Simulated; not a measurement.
**VCdH4: a trial structure relaxed**

Where does this trial cell of VCdH4 go when cell and atoms are let free?

Computed with an electronic-structure code (DFT PBE, scalar-relativistic, plane waves, PAW, unless a step's input says otherwise).

### Step 1. The system as given

The structure is tetragonal, space group P4/mmm (No. 123). The conventional cell has a = 3.831 Å, b = 3.831 Å, c = 5.418 Å, α = 90.00°, β = 90.00°, γ = 90.00°. Around V (site symmetry 4/mmm) lie 8 H at 2.35 Å. Cd (site symmetry 4/mmm) is surrounded by 8 H at 2.35 Å. H (site symmetry 2mm) is surrounded by 2 V at 2.35 Å and 2 Cd at 2.35 Å.

Coordinates:

```
CELL_PARAMETERS angstrom
3.83100 0.00000 0.00000
0.00000 3.83100 0.00000
0.00000 0.00000 5.41785
ATOMIC_POSITIONS crystal
V 0.00000 0.00000 0.00000
Cd 0.50000 0.50000 0.50000
H 0.50000 0.00000 0.25000
H 0.00000 0.50000 0.75000
H 0.50000 0.00000 0.75000
H 0.00000 0.50000 0.25000
```

A structure generator made this guess: ordered mixture on the cation sites of fluorite (P4/mmm, No. 123). The dimensions are guesses.

### Step 2. A first look at the guess

File input.yaml:

```yaml
crystal:
  lattice:
    - [3.83100196, 0.0, 0.0]
    - [0.0, 3.83100196, 0.0]
    - [0.0, 0.0, 5.41785493]
  atoms:
    - { symbol: V, position: [0.0, 0.0, 0.0], spin: 2.0 }
    - { symbol: Cd, position: [0.5, 0.5, 0.5] }
    - { symbol: H, position: [0.5, 0.0, 0.25] }
    - { symbol: H, position: [0.0, 0.5, 0.75] }
    - { symbol: H, position: [0.5, 0.0, 0.75] }
    - { symbol: H, position: [0.0, 0.5, 0.25] }
basis:
  ecutwfc: 420
kpoints:
  mp_grid: { grid: [4, 4, 4] }
hamiltonian:
  xc: pbe
scf:
  occupations: { method: gaussian, width: 0.1 }
  lower_state_search: "off"
output:
  forces: true
  stress: true
  eigenvalues: true
  populations: true
magnetization:
  spin_polarized: true
```

Command:

```bash
$ dft run input.yaml --threads 1 --pin off --max-ram 2560MiB --backend cpu --events-out ev --progress --plain --runs-dir out
```

Standard output (excerpt; [...] marks lines left out):

```text
[...]
SCF converged after 16 iterations
Magnetization: 2.8398 μB (19.9199 up, 17.0801 down)
Absolute magnetization: 3.3559 μB (∫|ρ↑−ρ↓|, with the PAW one-centre terms)
Spin contamination: 0.1216 ħ² per cell (⟨S²⟩ above its minimum at these occupations)
Per-site moments (μB) at R_I (Å): [(2.3423590923917237, 0.9677250006188195), (0.009641224451705756, 0.9677250006188195), (-0.051021953911771986, 0.9677250006188195), (-0.05102195391177164, 0.9677250006188195), (-0.05102195391177191, 0.9677250006188195), (-0.05102195391177195, 0.9677250006188195)]
Free energy (F): -11226.631477 eV
[...]
E sigma→0 (E₀):  -11226.627449 eV
Entropy (-TS):   -0.008056 eV (-1.343 meV/atom)
[...]
  atom   4  H      0.00000000     0.00000000     0.49093854
  atom   5  H      0.00000000     0.00000000     0.49093854
  atom   6  H      0.00000000     0.00000000    -0.49093854
[...]
--- Stress (GPa, compression-positive) ---
      -14.223430       0.000000       0.000000
        0.000000     -14.223430       0.000000
        0.000000       0.000000     -14.723125
  P = ⅓ Tr σ = -14.3900 GPa (-143.900 kbar)
--- Band table (eV; the first three rows and the last of 36) ---
[... band rows left out ...]
[...]
--- Löwdin populations: 6 sites ---
  site symbol       q [e]    m [muB]
     0      V     12.2250     3.0970
     1     Cd     18.8062     0.0612
     2      H      1.4401    -0.0911
     3      H      1.4401    -0.0911
     4      H      1.4401    -0.0911
     5      H      1.4401    -0.0911
  spilling = 0.005633 (of n_electrons = 37.000000)
```

Run time: 6.1 s. Hardware: 1 thread of Intel Xeon at 2.70GHz, shared host; peak memory 0.4 GiB.

Per atom:

```tsv
atom	moment in the atom's sphere (μB)	Löwdin electrons
V1	2.34	12.22
Cd2	0.01	18.81
H3	-0.05	1.44
H4	-0.05	1.44
H5	-0.05	1.44
H6	-0.05	1.44
```

The Löwdin counts miss 0.21 of the 37 electrons, which the atomic orbitals do not span, so they are no charges.

The probe gives pressure -14.4 GPa, largest force 0.49 eV/Å, gap on this mesh none (metal). A cheap, loose relaxation comes first.

### Step 3. Rough relaxation on the coarse mesh

Changes to input.yaml since step 2:

```diff
@@ -28 +28,6 @@
   spin_polarized: true
+relax:
+  adjacent_minimum: "off"
+  f_tol: 0.04
+  max_steps: 70
+  cell: { stress_tol: 0.4 }
```

Command:

```bash
$ dft run input.yaml --threads 1 --pin off --max-ram 2560MiB --backend cpu --events-out ev --progress --plain --runs-dir out
```

Standard output:

```text
Warning: RAYON_NUM_THREADS=1 ignored (pool sized by the plan → 1); use --threads N
Engine: dft, x86_64-unknown-linux-gnu
Pseudopotentials: kind: paw
Pseudopotential: V, paw, valence charge 13, recommended cutoff 420 eV (normal), V.paw
Pseudopotential: Cd, paw, valence charge 20, recommended cutoff 420 eV (normal), Cd.paw
Pseudopotential: H, paw, valence charge 1, recommended cutoff 420 eV (normal), H.paw
Functional definition: PBE
  parameter kappa = 0.804
  parameter beta = 0.06672455060314922
  exchange = pbe_x(kappa = kappa, mu = beta*pi^2/3)
  correlation = pbe_c(beta = beta)
Crystal: 6 atoms, lattice volume = 79.516 Å³
Basis set: ecut = 420 eV, 1523 PW (Γ), exchange–correlation on 54×54×80 points (8 copies of the dense FFT grid, shifted against one another)
Bands: 26, of which v1, the nominal top of the filled ones, is band 19 counted from 1 (18 counted from 0)
Symmetry: 16 space group operations
Space group: P4/mmm (ITA 123), of the structure as read, at distance tolerance 4.3e-5 Å
Magnetic group: BNS 123.339 (UNI 999), of the structure as read, at distance tolerance 4.3e-5 Å
k-points: 18 of 64
Non-local potential: V, projectors of the file, l = 0: 3, l = 1: 2, l = 2: 3, l = 3: 1
Non-local potential: Cd, projectors of the file, l = 0: 3, l = 1: 2, l = 2: 2, l = 3: 1
Non-local potential: H, projectors of the file, l = 0: 2, l = 1: 1
PAW form: soft (Blöchl's): semilocal exchange-correlation on the pseudo side does not see the compensation charge
PAW one-centre angular grid: V, 590 points (default); XC on 64 Gauss nodes
PAW one-centre angular grid: Cd, 590 points (default); XC on 64 Gauss nodes
PAW one-centre angular grid: H, 110 points (default); XC on 64 Gauss nodes
Initial density: superposition of atomic densities (chi_scale 0.1, normalization cell, long waves kept (reshape's long-wave potential 0.16 eV rms))
Starting moments: Σ|m| = 2 μB on 1 of 6 sites
Initial wavefunctions: pseudopotential atomic-orbital guess
Functional: x = pbe(κ = 0.804, μ = 0.2195149727645171), c = pbe(β = 0.06672455060314922)
SCF iter   1: F=—  HF=-11229.108371 eV  |F-HF|=—  |Δ(HF+E_count)|=         —  Δρ=7.74e-2 (↑7.74e-2 ↓3.41e-2)  dr2=1.47e1  dr2_m=9.80e-1  M=3.009 μB ∫|m|=3.459 μB  β_m=1.00  ethr=3.10e-3  ⟨swp⟩=4.3  Hψ=3276  notcnv=0
preconditioner: auto → Kerker (q_TF=auto, 2.402 Å⁻¹)  [metal: Δε(μ)=0.039 eV  Ē_g=6.571 eV  σ=0.100 eV  W_gap=0.22  n_scr=20 (ndim 8)  ℏωp=19.1 eV  f_vac=0.001  D(μ)=1.56/eV (n_scr^D=6)]
spin=Collinear: Kerker preconditioning applied to the charge; magnetization (m = ρ↑ − ρ↓) channel mixes plain (no charge-response kernel on spin).
SCF iter   2: F=—  HF=-11227.630991 eV  |F-HF|=—  |Δ(HF+E_count)|=    1.48e0  Δρ=2.61e-2 (↑2.54e-2 ↓2.61e-2)  dr2=3.97e0  dr2_m=4.65e-2  M=2.886 μB ∫|m|=3.345 μB  β_m=0.30  ethr=3.10e-3  ⟨swp⟩=2.5  Hψ=1923  notcnv=0  defer=70
SCF iter   3: F=—  HF=-11227.031406 eV  |F-HF|=—  |Δ(HF+E_count)|=   6.00e-1  Δρ=1.69e-2 (↑1.64e-2 ↓1.69e-2)  dr2=1.87e0  dr2_m=2.55e-2  M=2.860 μB ∫|m|=3.352 μB  β_m=0.30  ethr=3.10e-3  ⟨swp⟩=2.1  Hψ=1416  notcnv=0  defer=67
SCF iter   4: F=—  HF=-11226.557458 eV  |F-HF|=—  |Δ(HF+E_count)|=   4.74e-1  Δρ=1.22e-2 (↑1.22e-2 ↓8.06e-3)  dr2=1.43e-1  dr2_m=3.43e-2  M=2.837 μB ∫|m|=3.289 μB  β_m=0.30  ethr=3.10e-3  ⟨swp⟩=2.6  Hψ=1672  notcnv=0  defer=61
SCF iter   5: F=—  HF=-11226.584638 eV  |F-HF|=—  |Δ(HF+E_count)|=   2.72e-2  Δρ=5.98e-3 (↑5.98e-3 ↓4.52e-3)  dr2=4.37e-2  dr2_m=1.39e-2  M=2.845 μB ∫|m|=3.320 μB  β_m=1.00  ethr=3.86e-4  ⟨swp⟩=2.3  Hψ=1787  notcnv=0  defer=57
SCF iter   6: F=—  HF=-11226.617076 eV  |F-HF|=—  |Δ(HF+E_count)|=   3.24e-2  Δρ=2.93e-3 (↑2.93e-3 ↓1.87e-3)  dr2=9.81e-3  dr2_m=1.12e-3  M=2.838 μB ∫|m|=3.335 μB  β_m=0.30  ethr=1.18e-4  ⟨swp⟩=2.6  Hψ=1541  notcnv=0  defer=57
SCF iter   7: F=—  HF=-11226.624163 eV  |F-HF|=—  |Δ(HF+E_count)|=   7.09e-3  Δρ=1.45e-3 (↑1.45e-3 ↓1.41e-3)  dr2=4.13e-3  dr2_m=4.81e-4  M=2.843 μB ∫|m|=3.353 μB  β_m=1.00  ethr=2.65e-5  ⟨swp⟩=2.0  Hψ=1522  notcnv=0  defer=57
SCF iter   8: F=—  HF=-11226.626940 eV  |F-HF|=—  |Δ(HF+E_count)|=   2.78e-3  Δρ=6.80e-4 (↑6.66e-4 ↓6.80e-4)  dr2=1.05e-3  dr2_m=8.37e-5  M=2.841 μB ∫|m|=3.359 μB  β_m=0.30  ethr=1.12e-5  ⟨swp⟩=2.3  Hψ=1358  notcnv=0  defer=57
SCF iter   9: F=—  HF=-11226.629146 eV  |F-HF|=—  |Δ(HF+E_count)|=   2.21e-3  Δρ=6.05e-4 (↑6.05e-4 ↓4.10e-4)  dr2=3.09e-4  dr2_m=1.27e-4  M=2.840 μB ∫|m|=3.352 μB  β_m=0.30  ethr=2.85e-6  ⟨swp⟩=2.0  Hψ=1233  notcnv=0  defer=57
SCF iter  10: F=—  HF=-11226.630131 eV  |F-HF|=—  |Δ(HF+E_count)|=   9.85e-4  Δρ=4.23e-4 (↑4.23e-4 ↓3.36e-4)  dr2=1.36e-4  dr2_m=6.82e-5  M=2.840 μB ∫|m|=3.353 μB  β_m=0.30  ethr=8.35e-7  ⟨swp⟩=1.8  Hψ=1002  notcnv=0  defer=57
SCF iter  11: F=—  HF=-11226.630790 eV  |F-HF|=—  |Δ(HF+E_count)|=   6.59e-4  Δρ=2.52e-4 (↑2.52e-4 ↓2.41e-4)  dr2=2.38e-5  dr2_m=3.70e-5  M=2.840 μB ∫|m|=3.355 μB  β_m=0.30  ethr=3.69e-7  ⟨swp⟩=2.0  Hψ=1330  notcnv=0  defer=57
Mixer restart at iter 11: flushing history
spin-set hold released at iteration 11 (site moments contracting): the magnetisation degrees of freedom join the quasi-Newton model from the next iteration; the mixer history was flushed
SCF iter  12: F=—  HF=-11226.631113 eV  |F-HF|=—  |Δ(HF+E_count)|=   3.23e-4  Δρ=2.67e-4 (↑2.67e-4 ↓1.79e-4)  dr2=1.83e-5  dr2_m=3.29e-5  M=2.840 μB ∫|m|=3.354 μB  β_m=0.65  ethr=6.43e-8  ⟨swp⟩=2.0  Hψ=1427  notcnv=0  defer=57
SCF iter  13: F=—  HF=-11226.631485 eV  |F-HF|=—  |Δ(HF+E_count)|=   3.72e-4  Δρ=3.70e-4 (↑3.70e-4 ↓7.37e-5)  dr2=1.54e-4  dr2_m=2.02e-5  M=2.840 μB ∫|m|=3.357 μB  β_m=0.54  ethr=4.95e-8  ⟨swp⟩=2.0  Hψ=1483  notcnv=0  defer=57
SCF iter  14: F=—  HF=-11226.631474 eV  |F-HF|=—  |Δ(HF+E_count)|=   1.11e-5  Δρ=7.96e-5 (↑7.96e-5 ↓1.87e-5)  dr2=4.24e-6  dr2_m=1.27e-6  M=2.840 μB ∫|m|=3.354 μB  β_m=0.72  ethr=4.95e-8  ⟨swp⟩=2.0  Hψ=1505  notcnv=0  defer=57
SCF iter  15: F=—  HF=-11226.631477 eV  |F-HF|=—  |Δ(HF+E_count)|=   2.73e-6  Δρ=1.75e-5 (↑1.75e-5 ↓8.72e-6)  dr2=5.92e-7  dr2_m=4.96e-8  M=2.840 μB ∫|m|=3.354 μB  β_m=0.86  ethr=1.15e-8  ⟨swp⟩=2.1  Hψ=1181  notcnv=0  defer=57
SCF iter  16: F=-11226.631477 eV  HF=-11226.631477 eV  |F-HF|=5.83e-8  |Δ(HF+E_count)|=   3.61e-7  Δρ=3.92e-6 (↑3.92e-6 ↓3.52e-6)  dr2=9.00e-8  dr2_m=1.30e-9  M=2.840 μB ∫|m|=3.354 μB  ethr=2.70e-10  ⟨swp⟩=6.8  Hψ=3812  notcnv=0
SCF 1 converged in 16 iterations: F = -11226.631477 eV  dr2 = 9.00e-8
relax step   1: F+E_penalty+E_count = -11226.63147741 eV  Δ(F+E_penalty+E_count) = +0.000e0 eV  max|allowed force component| = 4.909e-1 eV/Å  Δτ_max = 0.0000 Å  P = -14.390 GPa  Ω = 79.516 Å³  (16 SCF iters, dr2 threshold 1.00e-7 eV, accepted)
[... from here on, the SCF cycles and remarks between the steps are left out ...]
relax step   2: F+E_penalty+E_count = -11227.69609379 eV  Δ(F+E_penalty+E_count) = -1.065e0 eV  max|allowed force component| = 4.679e-1 eV/Å  Δτ_max = 0.0655 Å  P = -13.023 GPa  Ω = 68.701 Å³  energy of the carried Pulay correction = +8.486e-3 eV  (11 SCF iters, dr2 threshold 6.00e-7 eV, accepted)
relax step   3: F+E_penalty+E_count = -11228.50705553 eV  Δ(F+E_penalty+E_count) = -8.110e-1 eV  max|allowed force component| = 3.937e-1 eV/Å  Δτ_max = 0.0750 Å  P = -8.915 GPa  Ω = 58.922 Å³  energy of the carried Pulay correction = +1.731e-2 eV  (10 SCF iters, dr2 threshold 6.00e-7 eV, accepted)
relax step   4: F+E_penalty+E_count = -11228.90688553 eV  Δ(F+E_penalty+E_count) = -3.998e-1 eV  max|allowed force component| = 2.123e-2 eV/Å  Δτ_max = 0.1382 Å  P = +0.779 GPa  Ω = 50.001 Å³  energy of the carried Pulay correction = +2.651e-2 eV  (10 SCF iters, dr2 threshold 6.00e-7 eV, accepted)
relax step   5: F+E_penalty+E_count = -11228.91128881 eV  Δ(F+E_penalty+E_count) = -4.403e-3 eV  max|allowed force component| = 1.439e-2 eV/Å  Δτ_max = 0.0190 Å  P = -0.489 GPa  Ω = 50.773 Å³  energy of the carried Pulay correction = +2.567e-2 eV  (7 SCF iters, dr2 threshold 6.00e-7 eV, accepted)
relax step   6: F+E_penalty+E_count = -11228.91959847 eV  Δ(F+E_penalty+E_count) = -8.310e-3 eV  max|allowed force component| = 4.029e-2 eV/Å  Δτ_max = 0.0090 Å  P = -0.817 GPa  Ω = 50.786 Å³  energy of the carried Pulay correction = +2.565e-2 eV  (8 SCF iters, dr2 threshold 6.00e-7 eV, accepted)
relax step   7: F+E_penalty+E_count = -11228.92197883 eV  Δ(F+E_penalty+E_count) = -2.380e-3 eV  max|allowed force component| = 4.080e-2 eV/Å  Δτ_max = 0.0375 Å  P = +0.369 GPa  Ω = 50.581 Å³  energy of the carried Pulay correction = +2.588e-2 eV  (9 SCF iters, dr2 threshold 6.00e-7 eV, accepted)
relax step   8: F+E_penalty+E_count = -11228.92740627 eV  Δ(F+E_penalty+E_count) = -5.427e-3 eV  max|allowed force component| = 8.496e-3 eV/Å  Δτ_max = 0.0196 Å  P = -0.259 GPa  Ω = 50.534 Å³  energy of the carried Pulay correction = +2.593e-2 eV  (8 SCF iters, dr2 threshold 6.00e-7 eV, accepted)
relax step   9: F+E_penalty+E_count = -11228.92789132 eV  Δ(F+E_penalty+E_count) = -4.851e-4 eV  max|allowed force component| = 8.238e-4 eV/Å  Δτ_max = 0.0041 Å  P = -0.017 GPa  Ω = 50.463 Å³  energy of the carried Pulay correction = +2.601e-2 eV  (7 SCF iters, dr2 threshold 4.42e-7 eV, accepted)
relax step  10: F+E_penalty+E_count = -11228.91531816 eV  Δ(F+E_penalty+E_count) = +1.257e-2 eV  max|allowed force component| = 7.368e-4 eV/Å  Δτ_max = 0.0000 Å  P = -0.147 GPa  Ω = 50.463 Å³  stress off target by 2.24e-1 GPa  SCF on the basis re-selected at this cell (its energy is not comparable with the rows above)  (6 SCF iters)
basis re-selected at this cell: Δ(F+E_penalty+E_count) = +1.257e-2 eV, ΔP = -0.130 GPa vs the last step (what re-selecting the basis moved, of the pressure what is left beyond the Pulay correction that the steps carried, after the strain that the cell walked since its last selection, with what the two solves' SCF thresholds leave and, on support functions, any second-order correction that the steps lacked; it is no measure of the basis error at this ecutwfc). The dense FFT grid was sized anew with the basis: this SCF ran on 24×24×36 points, the steps before it on 27×27×40, so part of this shift can come from that change (see relax.cell in the input reference). This SCF's stress stands 2.24e-1 GPa from its target on what of the cell is left free (relax.cell.stress_tol is 4.00e-1 GPa) and its largest allowed force component is 7.37e-4 eV/Å (relax.f_tol is 4.00e-2 eV/Å): within both
SCF converged after 6 iterations
Magnetization: 1.6120 μB (19.3060 up, 17.6940 down)
Absolute magnetization: 1.8872 μB (∫|ρ↑−ρ↓|, with the PAW one-centre terms)
Spin contamination: 0.0534 ħ² per cell (⟨S²⟩ above its minimum at these occupations)
Per-site moments (μB) at R_I (Å): [(1.139310746154028, 0.7638146346515223), (-0.010893459100083505, 0.9139204040581141), (-0.007340886432560031, 0.7638146346515223), (-0.0073408864325598035, 0.7638146346515226), (-0.007340886432559925, 0.7638146346515226), (-0.007340886432559958, 0.7638146346515223)]
Free energy (F): -11228.915318 eV
Harris-Foulkes:  -11228.915318 eV  (|F-HF|=5.35e-10)
Internal energy: -11228.903361 eV  (E = F + TS)
E sigma→0 (E₀):  -11228.909340 eV
Entropy (-TS):   -0.011957 eV (-1.993 meV/atom)
Fermi energy:    11.637506 eV
--- Per-component energies (eV) ---
  E_band       = -660.578707
  E_kinetic    = 895.763453
  E_local      = -4467.658371  (includes V_loc(G=0)·N_el)
  E_nonlocal   = -3.827889
  E_hartree    = 2046.004438
  E_xc         = -342.857893
  E_vxc        = -433.261387  (∫ρ·V_xc dr)
  E_paw        = -5200.187199  (= ΣΔE_a)
  E_vpaw       = -743.599722  (= ΣTr[D̂ρ^β])
  E_aug_tail   = -0.004559  (compensation charges beyond the density's cutoff)
  E_ewald      = -4156.135341
  E_smearing   = -0.011957  (= −TS)
  E_closure    = 0.000000  (closes the sum)
  Σ components = -11228.915318   (vs F -11228.915318, Δ=0.00e0)
--- Forces (eV/Å), atoms counted from 1 ---
  atom   1  V      0.00000000     0.00000000     0.00000000
  atom   2  Cd    -0.00000000     0.00000000     0.00000000
  atom   3  H      0.00000000     0.00000000     0.00073683
  atom   4  H      0.00000000     0.00000000    -0.00073683
  atom   5  H      0.00000000     0.00000000    -0.00073683
  atom   6  H      0.00000000     0.00000000     0.00073683
  max |Σ_I F_I| component: 1.26e-29 eV/Å
--- Stress (GPa, compression-positive) ---
       -0.108974       0.000000       0.000000
        0.000000      -0.108974       0.000000
        0.000000       0.000000      -0.223831
  P = ⅓ Tr σ = -0.1473 GPa (-1.473 kbar)
--- Band table (eV; the first three rows and the last of 36) ---
  k-point 0 ↑: bands = ["-91.7981", "-53.1548", "-52.8856", "-52.8856", "-52.8217", "-27.0207", "-26.9996", "-26.9996", "0.7144", "1.4863", "1.9931", "2.3968", "2.3968", "2.5511", "5.4881", "6.7984", "8.5873", "11.5518", "11.5518", "11.9419", "12.6122", "13.0040", "16.9011", "17.6080", "17.6080", "22.7401"]
[... 3 lines left out ...]
--- Relaxed structure (9 steps of the walk, 9 accepted, 1 SCFs on fresh bases) ---
  F+E_penalty+E_count = -11228.91531816 eV   max|allowed force component| = 7.368e-4 eV/Å   (the final SCF, on the basis selected at the relaxed cell)
  cell:  # Å, volume = 50.4633 Å³
    - [3.1965762826589903, -3.345826611289176e-33, 0.0]
    - [-2.316341500123276e-33, 3.1965762826589903, 0.0]
    - [0.0, 0.0, 4.938615889292995]
  atoms:
    - { symbol: V, position: [-1.1052689161876567e-34, 4.958490992076696e-36, -5.336440031432658e-20] }
    - { symbol: Cd, position: [0.5, 0.5, 0.5] }
    - { symbol: H, position: [0.5, 3.387483945082093e-36, 0.18931765501916784] }
    - { symbol: H, position: [9.998805267851021e-35, 0.5, 0.810682344980832] }
    - { symbol: H, position: [0.5, 3.338389974863447e-36, 0.810682344980832] }
    - { symbol: H, position: [9.291852096703454e-35, 0.5, 0.18931765501916784] }
--- Löwdin populations: 6 sites ---
  site symbol       q [e]    m [muB]
     0      V     12.5797     1.8227
     1     Cd     18.7739    -0.0652
     2      H      1.3351    -0.0367
     3      H      1.3351    -0.0367
     4      H      1.3351    -0.0367
     5      H      1.3351    -0.0367
  spilling = 0.008266 (of n_electrons = 37.000000)
```

Run time: 45 s. Hardware: 1 thread of Intel Xeon at 2.70GHz, shared host; peak memory 0.42 GiB.

Step by step:

```
step  E - E(step 1) (eV/cell)  largest force component (eV/Å)  pressure (GPa)  volume (Å³)
   1                   0.0000                          0.4909          -14.39        79.52
   2                  -1.0646                          0.4679          -13.02        68.70
   3                  -1.8756                          0.3937           -8.92        58.92
   4                  -2.2754                          0.0212            0.78        50.00
   5                  -2.2798                          0.0144           -0.49        50.77
   6                  -2.2881                          0.0403           -0.82        50.79
   7                  -2.2905                          0.0408            0.37        50.58
   8                  -2.2959                          0.0085           -0.26        50.53
   9                  -2.2964                          0.0008           -0.02        50.46
  10                  -2.2838                          0.0007           -0.15        50.46
```

Step 1 is the start. Step 10 repeats the geometry before it on a plane-wave basis chosen anew for that cell, so its energy need not be comparable with the rows above.

|  | before | after | change |
| --- | --- | --- | --- |
| a (Å) | 3.831 | 3.197 | -16.6 % |
| b (Å) | 3.831 | 3.197 | -16.6 % |
| c (Å) | 5.418 | 4.939 | -8.8 % |
| volume (Å³/atom) | 13.25 | 8.41 | -36.5 % |
| shortest distance (Å) | 2.346 | 1.852 | -21.1 % |
| space group (0.01 Å) | P4/mmm | P4/mmm | same |

Forces and stress were held to the start's 16 operations: a distortion of lower symmetry was not tested.

By site:

```tsv
atom	moment in the atom's sphere (μB)	Löwdin electrons
V1	1.14	12.58
Cd2	-0.01	18.77
H3	-0.01	1.34
H4	-0.01	1.34
H5	-0.01	1.34
H6	-0.01	1.34
```

The Löwdin counts miss 0.31 of the 37 electrons, which the atomic orbitals do not span, so they are no charges.

[end of part 1 of 3]
